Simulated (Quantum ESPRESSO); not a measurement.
This Quantum ESPRESSO 7.5 run on TbSe2 needs a look.

pw.in

```
&CONTROL
  calculation = 'scf'
  prefix = 'pwscf'
  outdir = './tmp'
  pseudo_dir = './pseudo'
  tprnfor = .true.
  disk_io = 'nowf'
/
&SYSTEM
  ibrav = 0
  nat = 3
  ntyp = 2
  ecutwfc = 55
  ecutrho = 440
  nbnd = 26
  input_dft = 'pz'
  occupations = 'smearing'
  smearing = 'gaussian'
  degauss = 0.00367493
  nosym = .true.
/
&ELECTRONS
  conv_thr = 1.2d-07
  electron_maxstep = 100
  mixing_beta = 0.3
  mixing_ndim = 12
/
ATOMIC_SPECIES
Tb   158.9254 X.missing.UPF
Se    78.9710 Se_pbe_v1.uspp.F.UPF
CELL_PARAMETERS angstrom
   0.0000000000    3.2835627500    3.2835627500
   3.2835627500    0.0000000000    3.2835627500
   3.2835627500    3.2835627500    0.0000000000
ATOMIC_POSITIONS crystal
Tb     0.0000000000    0.0000000000    0.0000000000
Se     0.2500000000    0.2500000000    0.2500000000
Se     0.7500000000    0.7500000000    0.7500000000
K_POINTS automatic
4 4 4 0 0 0
HUBBARD {atomic}
U Tb-4f 5.0
```

Potentials or basis: SSSP 1.3 efficiency PBE.

The run is started by

```console
$ OMP_NUM_THREADS=1 pw.x -in pw.in > pw.out
```

pw.out:

```text
This program is part of the open-source Quantum ESPRESSO suite
     for quantum simulation of materials; please cite
         "P. Giannozzi et al., J. Phys.:Condens. Matter 21 395502 (2009);
         "P. Giannozzi et al., J. Phys.:Condens. Matter 29 465901 (2017);
         "P. Giannozzi et al., J. Chem. Phys. 152 154105 (2020);
     in publications or presentations arising from this work. More details at

 %%%%%%%%%%%%%%%%%%%%%%%%%%%%%%%%%%%%%%%%%%%%%%%%%%%%%%%%%%%%%%%%%%%%%%%%%%%%%%
     Error in routine readpp (1):
     file ./pseudo/X.missing.UPF not found
 %%%%%%%%%%%%%%%%%%%%%%%%%%%%%%%%%%%%%%%%%%%%%%%%%%%%%%%%%%%%%%%%%%%%%%%%%%%%%%

     stopping ...
```

Question: Diagnose the run.

Answer: The program refused the input. The input holds a flaw that was put in on purpose: missing potential file.

The LDA+U single point behind this (3 atoms in its input) lasted 0.01 s of wall time on one thread of Arm Neoverse V2. The host was shared, so the time is rough.
